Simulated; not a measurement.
# TiFe: the cost of one run

Program: an electronic-structure code. Level of theory: DFT PBE, scalar-relativistic, plane waves, PAW. These are calculated values, not measurements.

6 further runs of the same task are left out: 3 that didn't finish, 3 set aside as unsound or not needed.

### Step 1. The structure to begin with

It takes space group Pm-3m (No. 221, cubic). Conventional cell: a = 2.986 Å, b = 2.986 Å, c = 2.986 Å, α = 90.00°, β = 90.00°, γ = 90.00°. Ti (site symmetry m-3m) has 8 Co at 2.59 Å as nearest neighbours. Around Co (site symmetry m-3m) lie 8 Ti at 2.59 Å.

As a file:

```
Ti Co
1.0
     2.98559    0.00000    0.00000
     0.00000    2.98559    0.00000
     0.00000    0.00000    2.98559
Ti Co
1 1
Direct
  0.00000 0.00000 0.00000
  0.50000 0.50000 0.50000
```

It goes back to an entry of the Materials Project, which need not be the stable form.

It is the result of an earlier relaxation at this level (volume 13.31 Å³/atom; gap on the mesh: none (metal), site moments up to 1.0 μB).

### Step 2. The substitution Co → Fe

TiFe starts from the relaxed positions of TiCo, with all lengths scaled by 1.014, a guess from tabulated radii. Atoms that may carry a moment start with parallel spins.

### Step 3. Quick check of gap, pressure and forces (TiFe)

Contents of input.yaml:

```yaml
crystal:
  lattice:
    - [3.0281629109, 0.0, 0.0]
    - [0.0, 3.0281629109, 0.0]
    - [0.0, 0.0, 3.0281629109]
  atoms:
    - { symbol: Ti, position: [0.0, 0.0, 0.0] }
    - { symbol: Fe, position: [0.5, 0.5, 0.5], spin: 4.0 }
basis:
  ecutwfc: 420
kpoints:
  mp_grid: { grid: [6, 6, 6] }
hamiltonian:
  xc: pbe
scf:
  occupations: { method: gaussian, width: 0.1 }
  lower_state_search: "off"
output:
  forces: true
  stress: true
  eigenvalues: true
  populations: true
magnetization:
  spin_polarized: true
```

Run with:

```
dft run input.yaml --threads 1 --pin off --max-ram 2560MiB --backend cpu --events-out ev --progress --plain --runs-dir out
```

Q: Estimate wall time and peak memory on 1 thread of Arm Neoverse V2, shared host.

About 4 s, with a peak of 0.29 GiB.
